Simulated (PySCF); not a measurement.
# C₆CoN₆ (-2): ligand-field states, part 2 of 2

PySCF 2.14.0. Atoms count from 0. The steps go on from the part before.

## Step 5: Ligand-field states: state-averaged CASSCF (axial bond length × 1.05) in water

Job settings and geometry (Å):

```
{"job": {"kind": "lf", "basis": {"metal": "x2c-TZVPall", "ligand": "x2c-SVPall"}, "nevpt": true, "solvent": "water", "reuse": true}, "charge": -2, "metal": "Co", "open_shell": "d5"}
Co     0.000000     0.000000     0.000000
C      0.000000     0.000000     2.026500
N      0.000000     0.000000     3.191500
C      0.000000     0.000000    -2.026500
N      0.000000     0.000000    -3.191500
C      1.930000     0.000000     0.000000
N      3.095000     0.000000     0.000000
C     -1.930000     0.000000     0.000000
N     -3.095000     0.000000     0.000000
C      0.000000     1.930000     0.000000
N      0.000000     3.095000     0.000000
C     -0.000000    -1.930000     0.000000
N     -0.000000    -3.095000     0.000000
```

Method: state-averaged CASSCF of the metal d shell, SC-NEVPT2 on the averaged canonical orbitals, state-interaction spin-orbit coupling.

What it wrote:

```text
basis functions 216, electrons 107, active (5e, 5o)
start from the orbitals of the previous structure
stage 1: DIIS on the effective Fock matrix, level shift 0.30
cycle   1  E = -1936.4541675051  dE = -1.936e+03  max|g| = 9.732e+00
cycle   2  E = -1944.1532407289  dE = -7.699e+00  max|g| = 7.882e-01
cycle   3  E = -1944.6819686188  dE = -5.287e-01  max|g| = 4.015e-01
cycle   4  E = -1945.0244234037  dE = -3.425e-01  max|g| = 6.949e-01
cycle   5  E = -1945.0877568565  dE = -6.333e-02  max|g| = 4.856e-01
cycle   6  E = -1945.1011367802  dE = -1.338e-02  max|g| = 4.815e-01
cycle   7  E = -1945.1482069302  dE = -4.707e-02  max|g| = 3.964e-01
cycle   8  E = -1945.2711368810  dE = -1.229e-01  max|g| = 1.235e-01
cycle   9  E = -1945.2577774863  dE =  1.336e-02  max|g| = 2.850e-01
cycle  10  E = -1945.1449783009  dE =  1.128e-01  max|g| = 3.760e-01
cycle  11  E = -1945.0916039146  dE =  5.337e-02  max|g| = 1.519e-01
cycle  12  E = -1944.9778633037  dE =  1.137e-01  max|g| = 3.520e-01
cycle  13  E = -1944.8530206345  dE =  1.248e-01  max|g| = 5.061e-01
cycle  14  E = -1944.7509546143  dE =  1.021e-01  max|g| = 6.073e-01
cycle  15  E = -1944.7716009685  dE = -2.065e-02  max|g| = 6.161e-01
stage 2: quasi-Newton rotations from the point of smallest gradient
cycle  17  E = -1945.3075255471  dE = -3.639e-02  max|g| = 1.893e-01
cycle  19  E = -1945.3411386281  dE = -3.361e-02  max|g| = 9.479e-02
cycle  20  E = -1945.3518846682  dE = -1.075e-02  max|g| = 2.665e-02
cycle  21  E = -1945.3532471252  dE = -1.362e-03  max|g| = 9.298e-03
cycle  22  E = -1945.3533853141  dE = -1.382e-04  max|g| = 4.630e-03
cycle  23  E = -1945.3534301935  dE = -4.488e-05  max|g| = 1.284e-03
cycle  24  E = -1945.3534342100  dE = -4.017e-06  max|g| = 7.541e-04
cycle  25  E = -1945.3534357893  dE = -1.579e-06  max|g| = 2.666e-04
cycle  26  E = -1945.3534360141  dE = -2.248e-07  max|g| = 1.206e-04
cycle  27  E = -1945.3534360868  dE = -7.263e-08  max|g| = 5.224e-05
cycle  28  E = -1945.3534360971  dE = -1.033e-08  max|g| = 1.360e-05
cycle  29  E = -1945.3534360979  dE = -8.038e-10  max|g| = 4.074e-06
converged average energy = -1945.3534360979

 mult deg   label        CASSCF/cm-1   NEVPT2/cm-1
   2   1   2B2g                0.0           0.0
   2   2   2Eg              -880.3        2805.4
   4   1   4A2g            -6021.1       49739.3
   4   2   4Eg             -3023.5       51594.8
   4   2   4Eg              3100.5       57012.1
   2   1   2A2g             4372.8       59893.0
   4   1   4B2g             5672.6       60307.0
   2   2   2Eg              7903.9       61165.5
   2   1   2B1g            10992.0       65707.6
   2   1   2B2g            11634.6       66774.2
   2   2   2Eg             14399.1       68125.2
   2   2   2Eg             19268.6       68832.3
   2   1   2A1g            16105.4       70401.7
   2   1   2B2g            22409.2       71189.0
   2   1   2B1g            18531.0       71480.4
   2   2   2Eg             21781.3       74425.3
   2   1   2A2g            23680.8       78882.2
   6   1   6A1g            -4508.0       81843.8
   2   1   2A1g            26603.8       93601.2
   2   1   2A1g            29046.5       95794.7
   4   1   4B1g            16905.1       97186.5
   2   1   2A1g            30780.6       97485.5
   4   1   4A1g            16819.2       99203.7
   4   1   4A1g            18749.8       99282.8
   2   1   2B1g            33164.1      103573.0
   4   1   4B1g            33261.9      109059.4
   4   1   4B1g            28392.6      110338.2
   4   2   4Eg             28202.2      110339.0
   4   1   4B2g            28319.6      110368.4
   4   1   4A1g            28729.4      110666.7
   2   2   2Eg             34442.8      114339.8
   2   1   2B2g            36069.4      116057.8
   2   1   2A1g            39096.1      116554.1
   2   1   2B1g            39238.9      116573.0
   2   1   2A2g            38960.9      117004.6
   2   1   2B1g            42512.6      119542.2
   2   2   2Eg             41110.9      119547.0
   2   1   2A1g            44973.0      120013.4
   2   2   2Eg             42784.5      120419.7
   2   1   2B1g            51163.6      120460.7
   2   1   2B2g            42495.5      121069.7
   2   1   2A1g            53545.5      122596.4
   4   2   4Eg             43638.6      123030.7
   4   1   4A2g            43910.4      123201.1
   2   2   2Eg             46346.0      124143.9
   2   1   2A2g            46957.9      124272.6
   2   1   2A1g            58530.1      124855.5
   2   1   2B1g            62834.7      126417.1
   2   1   2B2g            58368.9      132673.4
   2   2   2Eg             56713.5      132694.8
   2   1   2A2g            56680.8      132832.3
   2   2   2Eg             58228.9      133183.5
   2   2   2Eg             67837.0      139034.8
   2   1   2B2g           147778.3      140427.0
   2   1   2A2g            70552.8      142143.0
   2   1   2B2g            76526.5      146780.3
   2   2   2Eg            146805.7      147530.1
   4   2   4Eg             67340.7      152254.0
   2   2   2Eg             79659.9      152891.5
   2   2   2Eg             77135.7      153477.1

spin-orbit levels / cm-1
      0.00  x2  2B2g 0.97 2Eg 0.03
   2693.32  x2  2Eg 0.97 2B2g 0.03
   3163.12  x2  2Eg 1.00
  49773.32  x2  4A2g 0.98
  49808.41  x2  4A2g 0.99
  51565.28  x2  4Eg 0.99
  51659.33  x2  4Eg 0.99
  51723.94  x2  4Eg 0.99
  51775.09  x2  4Eg 1.00
  56951.97  x2  4Eg 0.99
  57032.79  x2  4Eg 0.99
  57129.62  x2  4Eg 0.99
  57245.58  x2  4Eg 1.00
  59947.12  x2  2A2g 0.98
  60388.53  x2  4B2g 1.00
  60400.66  x2  4B2g 0.99
  61139.82  x2  2Eg 0.99
  61379.39  x2  2Eg 0.98
  65805.01  x2  2B1g 1.00
  66866.82  x2  2B2g 0.99
  68102.28  x2  2Eg 0.98
  68303.68  x2  2Eg 0.93 2Eg 0.07
  68827.68  x2  2Eg 0.93 2Eg 0.07
  69070.13  x2  2Eg 0.98
  70503.46  x2  2A1g 1.00
  71253.70  x2  2B2g 0.99
  71580.07  x2  2B1g 1.00
  74522.90  x2  2Eg 1.00
  74538.59  x2  2Eg 0.99
  78977.54  x2  2A2g 1.00
```

It took 34 s on 1 thread of Arm Neoverse V1, shared host; peak memory 0.63 GiB.

Warnings kept with the result: an active orbital is not mainly the metal shell.

An active orbital is only 65 % metal, under the run's own bar for a metal shell, so levels, ζ, ground spin and magnetism of this run may not be those of the metal's shell and are not read here.

## Step 6: Ligand-field states: state-averaged CASSCF (axial bond length × 1.1) in water

Settings changed since step 5:

```diff
@@ -2,6 +2,6 @@
 Co     0.000000     0.000000     0.000000
-C      0.000000     0.000000     2.026500
-N      0.000000     0.000000     3.191500
-C      0.000000     0.000000    -2.026500
-N      0.000000     0.000000    -3.191500
+C      0.000000     0.000000     2.123000
+N      0.000000     0.000000     3.288000
+C      0.000000     0.000000    -2.123000
+N      0.000000     0.000000    -3.288000
 C      1.930000     0.000000     0.000000
```

With the program's defaults for keys left out, this is: state-averaged CASSCF of the metal d shell, SC-NEVPT2 on the averaged canonical orbitals, state-interaction spin-orbit coupling.

What it wrote:

```text
basis functions 216, electrons 107, active (5e, 5o)
start from the orbitals of the previous structure
stage 1: DIIS on the effective Fock matrix, level shift 0.30
cycle   1  E = -1942.3793365318  dE = -1.942e+03  max|g| = 5.858e+00
cycle   2  E = -1944.4588848648  dE = -2.080e+00  max|g| = 3.808e-01
cycle   3  E = -1944.6879819595  dE = -2.291e-01  max|g| = 6.459e-01
cycle   4  E = -1944.8653593015  dE = -1.774e-01  max|g| = 5.246e-01
cycle   5  E = -1945.0930171955  dE = -2.277e-01  max|g| = 2.472e-01
cycle   6  E = -1945.2118942763  dE = -1.189e-01  max|g| = 2.942e-01
cycle   7  E = -1945.3089243726  dE = -9.703e-02  max|g| = 1.040e-01
cycle   8  E = -1945.3175378231  dE = -8.613e-03  max|g| = 6.467e-02
cycle   9  E = -1945.1936367685  dE =  1.239e-01  max|g| = 2.788e-01
cycle  10  E = -1944.9629314865  dE =  2.307e-01  max|g| = 5.000e-01
cycle  11  E = -1944.5758479687  dE =  3.871e-01  max|g| = 7.565e-01
cycle  12  E = -1944.1957978291  dE =  3.801e-01  max|g| = 8.476e-01
cycle  13  E = -1943.8040523622  dE =  3.917e-01  max|g| = 1.029e+00
cycle  14  E = -1943.4812010749  dE =  3.229e-01  max|g| = 1.157e+00
cycle  15  E = -1943.3176322000  dE =  1.636e-01  max|g| = 1.216e+00
stage 2: quasi-Newton rotations from the point of smallest gradient
cycle  17  E = -1945.3487784587  dE = -3.124e-02  max|g| = 5.192e-02
cycle  18  E = -1945.3498926588  dE = -1.114e-03  max|g| = 6.446e-02
cycle  19  E = -1945.3574661687  dE = -7.574e-03  max|g| = 9.410e-03
cycle  20  E = -1945.3576415419  dE = -1.754e-04  max|g| = 4.508e-03
cycle  21  E = -1945.3576899348  dE = -4.839e-05  max|g| = 3.795e-03
cycle  22  E = -1945.3577100070  dE = -2.007e-05  max|g| = 1.441e-03
cycle  23  E = -1945.3577139561  dE = -3.949e-06  max|g| = 8.852e-04
cycle  24  E = -1945.3577148467  dE = -8.906e-07  max|g| = 5.208e-04
cycle  25  E = -1945.3577151689  dE = -3.222e-07  max|g| = 1.266e-04
cycle  26  E = -1945.3577152191  dE = -5.019e-08  max|g| = 5.729e-05
cycle  27  E = -1945.3577152290  dE = -9.932e-09  max|g| = 2.371e-05
cycle  28  E = -1945.3577152304  dE = -1.422e-09  max|g| = 5.053e-06
converged average energy = -1945.3577152304

 mult deg   label        CASSCF/cm-1   NEVPT2/cm-1
   2   1   2B2g                0.0           0.0
   2   2   2Eg             -1905.2        9009.3
   4   1   4A2g           -11288.5       47242.7
   4   2   4Eg             -7392.5       49147.5
   2   2   2Eg              5101.0       54839.8
   2   1   2A2g             -833.2       57581.2
   4   2   4Eg              1678.6       57881.5
   4   1   4B2g             4987.4       62578.3
   2   1   2B1g             6379.8       63978.5
   2   1   2B2g             6553.7       64527.3
   2   2   2Eg             15972.6       66898.6
   2   2   2Eg             10956.0       67287.5
   2   1   2A1g            11610.8       68895.6
   2   1   2B2g           141252.6       69421.2
   2   1   2B1g            17699.0       72468.8
   2   1   2B2g            21506.2       72687.8
   2   2   2Eg             20263.4       75811.8
   6   1   6A1g            -9540.9       79894.4
   2   1   2A2g            22591.8       82033.1
   2   1   2A1g            24443.7       87970.5
   4   1   4B1g             8060.0       91211.4
   2   1   2A1g            26902.6       91836.1
   4   1   4A1g            13574.0       97017.8
   4   1   4A1g            11747.9       97085.0
   2   1   2A1g            22364.6      103635.3
   2   1   2B1g            29530.9      106509.2
   4   1   4B2g            23512.4      108371.5
   4   2   4Eg             23290.8      108381.4
   4   1   4B1g            23326.3      108660.8
   4   1   4A1g            23791.7      108789.7
   2   2   2Eg             25930.2      108846.8
   2   1   2A2g            30121.1      110461.1
   4   1   4B1g            32133.3      110619.4
   2   1   2B1g            31438.5      111242.9
   2   1   2A1g            32563.4      113213.6
   2   1   2B2g            30598.5      113372.7
   2   1   2A1g            49961.0      115119.6
   2   1   2A1g            39228.7      116044.0
   2   1   2B1g            36831.6      116332.3
   2   2   2Eg             35992.8      116943.2
   2   2   2Eg             37542.6      117934.7
   2   1   2B1g            48808.7      118117.0
   2   1   2B2g            37650.9      119041.7
   4   2   4Eg             38706.3      121291.8
   4   1   4A2g            39191.3      121527.5
   2   1   2A2g            44843.5      124985.3
   2   2   2Eg             44567.3      125051.1
   2   1   2B1g            61739.1      128115.9
   2   1   2B2g            51676.8      128300.1
   2   2   2Eg             51926.8      129553.4
   2   1   2A1g            55761.0      130631.0
   2   2   2Eg             52022.9      130704.9
   2   1   2A2g            51858.1      130962.9
   2   2   2Eg            139546.6      135005.9
   2   2   2Eg             60808.5      135193.4
   2   1   2A2g            66657.4      141215.9
   4   2   4Eg             59126.0      146797.8
   4   1   4B2g            62831.2      147522.2
   2   1   2B2g            73604.2      148336.3
   2   2   2Eg             77624.9      151664.3

spin-orbit levels / cm-1
      0.00  x2  2B2g 1.00
   8860.39  x2  2Eg 1.00
   9231.48  x2  2Eg 1.00
  47210.78  x2  4A2g 0.97
  47251.49  x2  4A2g 0.99
  48974.40  x2  4Eg 0.99
  49132.18  x2  4Eg 0.98
  49262.72  x2  4Eg 0.99
  49382.28  x2  4Eg 1.00
  54688.19  x2  2Eg 0.99
  54974.63  x2  2Eg 0.99
  57609.78  x2  2A2g 0.98
  57657.51  x2  4Eg 1.00
  57844.66  x2  4Eg 0.99
  58012.81  x2  4Eg 0.98
  58151.52  x2  4Eg 0.99
  62591.40  x2  4B2g 0.99
  62593.10  x2  4B2g 0.98
  64035.70  x2  2B1g 0.98
  64566.72  x2  2B2g 0.99
  66852.67  x2  2Eg 0.88 2Eg 0.12
  66903.31  x2  2Eg 0.86 2Eg 0.14
  67362.16  x2  2Eg 0.88 2Eg 0.12
  67419.75  x2  2Eg 0.86 2Eg 0.13
  68941.00  x2  2A1g 1.00
  69449.86  x2  2B2g 1.00
  72510.92  x2  2B1g 1.00
  72690.63  x2  2B2g 0.99
  75813.90  x2  2Eg 1.00
  75905.24  x2  2Eg 0.99
```

Wall time 34 s (1 thread of Arm Neoverse V1, shared host); peak memory 0.68 GiB.

Warnings kept with the result: an active orbital is not mainly the metal shell.

An active orbital is only 65 % metal, under the run's own bar for a metal shell, so levels, ζ, ground spin and magnetism of this run may not be those of the metal's shell and are not read here.

## Step 7: Ligand-field states: state-averaged CASSCF (axial bond length × 1.2) in water

Settings changed since step 6:

```diff
@@ -2,6 +2,6 @@
 Co     0.000000     0.000000     0.000000
-C      0.000000     0.000000     2.123000
-N      0.000000     0.000000     3.288000
-C      0.000000     0.000000    -2.123000
-N      0.000000     0.000000    -3.288000
+C      0.000000     0.000000     2.316000
+N      0.000000     0.000000     3.481000
+C      0.000000     0.000000    -2.316000
+N      0.000000     0.000000    -3.481000
 C      1.930000     0.000000     0.000000
```

Level: state-averaged CASSCF of the metal d shell, SC-NEVPT2 on the averaged canonical orbitals, state-interaction spin-orbit coupling.

What it wrote:

```text
basis functions 216, electrons 107, active (5e, 5o)
start from the orbitals of the previous structure
stage 1: DIIS on the effective Fock matrix, level shift 0.30
cycle   1  E = -1940.3109705869  dE = -1.940e+03  max|g| = 7.175e+00
cycle   2  E = -1944.3787880034  dE = -4.068e+00  max|g| = 5.311e-01
cycle   3  E = -1944.8197035857  dE = -4.409e-01  max|g| = 3.529e-01
cycle   4  E = -1944.6873597971  dE =  1.323e-01  max|g| = 2.182e-01
cycle   5  E = -1944.5679889184  dE =  1.194e-01  max|g| = 4.168e-01
cycle   6  E = -1944.1706666863  dE =  3.973e-01  max|g| = 8.670e-01
cycle   7  E = -1943.8822081339  dE =  2.885e-01  max|g| = 1.133e+00
cycle   8  E = -1943.4301775677  dE =  4.520e-01  max|g| = 1.379e+00
cycle   9  E = -1943.1844240088  dE =  2.458e-01  max|g| = 1.504e+00
cycle  10  E = -1943.2021134518  dE = -1.769e-02  max|g| = 1.504e+00
cycle  11  E = -1943.2545336383  dE = -5.242e-02  max|g| = 1.469e+00
cycle  12  E = -1943.3164965048  dE = -6.196e-02  max|g| = 1.421e+00
cycle  13  E = -1943.3766438351  dE = -6.015e-02  max|g| = 1.353e+00
cycle  14  E = -1943.3283170224  dE =  4.833e-02  max|g| = 1.272e+00
cycle  15  E = -1943.2420133094  dE =  8.630e-02  max|g| = 1.242e+00
stage 2: quasi-Newton rotations from the point of smallest gradient
cycle  17  E = -1944.8895638811  dE = -2.022e-01  max|g| = 2.390e-01
cycle  18  E = -1944.9452800560  dE = -5.572e-02  max|g| = 4.203e-01
cycle  20  E = -1945.1504074740  dE = -2.051e-01  max|g| = 3.375e-01
cycle  21  E = -1945.2556621497  dE = -1.053e-01  max|g| = 1.791e-01
cycle  23  E = -1945.3274639075  dE = -7.180e-02  max|g| = 8.752e-02
cycle  24  E = -1945.3429880185  dE = -1.552e-02  max|g| = 3.693e-02
cycle  25  E = -1945.3448891447  dE = -1.901e-03  max|g| = 3.248e-02
cycle  26  E = -1945.3454726169  dE = -5.835e-04  max|g| = 2.148e-02
cycle  27  E = -1945.3460628798  dE = -5.903e-04  max|g| = 6.190e-03
cycle  28  E = -1945.3461266982  dE = -6.382e-05  max|g| = 1.312e-03
cycle  29  E = -1945.3461320061  dE = -5.308e-06  max|g| = 6.961e-04
cycle  30  E = -1945.3461332806  dE = -1.275e-06  max|g| = 3.021e-04
cycle  31  E = -1945.3461335280  dE = -2.474e-07  max|g| = 8.665e-05
cycle  32  E = -1945.3461335529  dE = -2.493e-08  max|g| = 3.860e-05
cycle  33  E = -1945.3461335600  dE = -7.022e-09  max|g| = 1.953e-05
cycle  34  E = -1945.3461335621  dE = -2.156e-09  max|g| = 8.045e-06
converged average energy = -1945.3461335621

 mult deg   label        CASSCF/cm-1   NEVPT2/cm-1
   2   2   2Eg                 0.0           0.0
   2   1   2B2g          -127928.0       31692.2
   2   2   2Eg           -133634.5       59808.2
   2   2   2Eg           -127072.0       60969.3
   4   1   4A2g          -147489.6       69157.2
   4   2   4Eg           -143420.8       70441.5
   2   1   2A2g          -136989.5       79817.0
   2   1   2B2g          -129934.4       81125.4
   2   2   2Eg           -124092.0       82542.8
   4   2   4Eg           -127290.1       86527.1
   2   1   2B1g          -129355.3       86726.9
   2   1   2A1g          -124643.9       92965.0
   4   1   4B2g          -123697.1       93094.6
   2   2   2Eg           -114814.6       95171.2
   6   1   6A1g          -145165.5      103139.3
   2   2   2Eg           -109595.3      106770.4
   4   1   4B1g          -135280.2      107047.3
   2   1   2B1g          -110898.8      107799.2
   2   1   2B2g          -107895.4      109808.7
   2   1   2A2g          -105982.5      112260.1
   2   1   2A1g          -104826.7      119273.6
   2   1   2A1g          -114513.5      119362.4
   4   1   4A1g          -122375.1      119656.6
   4   1   4A1g          -124107.1      119812.9
   2   1   2A1g          -112516.4      120331.9
   2   1   2B1g          -112214.3      122453.5
   2   2   2Eg           -116671.0      124640.7
   2   1   2A2g          -113535.5      126749.9
   2   1   2B2g          -106443.4      126819.4
   4   1   4B2g          -111828.3      130732.5
   2   1   2A1g          -106200.6      130984.4
   4   2   4Eg           -112307.9      131232.0
   2   1   2B1g          -104214.2      131714.1
   4   1   4A1g          -111853.5      131965.1
   4   1   4B1g          -112338.5      132039.6
   2   1   2A1g           -85802.3      134399.5
   2   1   2A1g           -96047.6      134455.6
   2   2   2Eg            -99662.1      137782.2
   2   2   2Eg            -98714.1      138376.1
   2   1   2B1g           -99079.3      139075.1
   4   1   4B1g           -96024.4      140128.4
   2   1   2B2g           -98024.9      141028.8
   2   1   2B1g           -81364.4      141917.6
   4   2   4Eg            -97113.4      144745.6
   4   1   4A2g           -96244.6      144860.6
   2   2   2Eg            -89706.4      145126.5
   2   1   2B2g           -87845.3      146362.5
   2   1   2A2g           -87650.6      150720.6
   2   2   2Eg            -86121.1      151812.5
   2   1   2A2g           -83887.0      153752.4
   2   2   2Eg            -83255.5      153892.0
   2   1   2B1g           -67223.4      158646.0
   2   2   2Eg            -75104.2      161640.5
   2   1   2A1g           -73153.5      162246.8
   4   1   4B2g           -80013.2      162999.7
   4   2   4Eg            -82141.4      163414.6
   2   1   2A2g           -65980.4      167167.3
   2   2   2Eg            -70556.8      167200.2
   2   1   2B2g           -65626.3      169730.0
   4   1   4A2g           -67670.6      175054.1

spin-orbit levels / cm-1
      0.00  x2  2Eg 1.00
    408.18  x2  2Eg 1.00
  31882.85  x2  2B2g 1.00
  59968.56  x2  2Eg 0.99
  59980.16  x2  2Eg 0.98
  60868.40  x2  2Eg 0.98
  61445.37  x2  2Eg 0.99
  69271.01  x2  4A2g 0.93 4Eg 0.07
  69354.74  x2  4A2g 0.97
  70416.79  x2  4Eg 0.98
  70610.94  x2  4Eg 0.95 4A2g 0.05
  70744.06  x2  4Eg 0.98
  70861.82  x2  4Eg 1.00
  80004.12  x2  2A2g 0.99
  81359.88  x2  2B2g 1.00
  82713.70  x2  2Eg 0.99
  82775.57  x2  2Eg 1.00
  86440.69  x2  4Eg 1.00
  86632.72  x2  4Eg 1.00
  86813.90  x2  4Eg 1.00
  86931.72  x2  2B1g 1.00
  86986.18  x2  4Eg 1.00
  93177.71  x2  2A1g 1.00
  93256.14  x2  4B2g 0.98
  93288.15  x2  4B2g 0.99
  95224.72  x2  2Eg 0.99
  95555.40  x2  2Eg 0.98
 103352.42  x2  6A1g 1.00
 103353.80  x2  6A1g 1.00
 103356.54  x2  6A1g 1.00
```

Run time: 37 s. Hardware: 1 thread of Arm Neoverse V1, shared host; peak memory 0.68 GiB.

Warnings kept with the result: an active orbital is not mainly the metal shell.

An active orbital is only 64 % metal, under the run's own bar for a metal shell, so levels, ζ, ground spin and magnetism of this run may not be those of the metal's shell and are not read here.

## Step 8: What came out

This closing draws on all 2 parts.

```
           quantity                          value
ligand-field states  no level gives a usable value
```

**Reading.** Steps 2, 3, 4, 5, 6, 7 are set aside: its active space failed the test for the metal's shell.
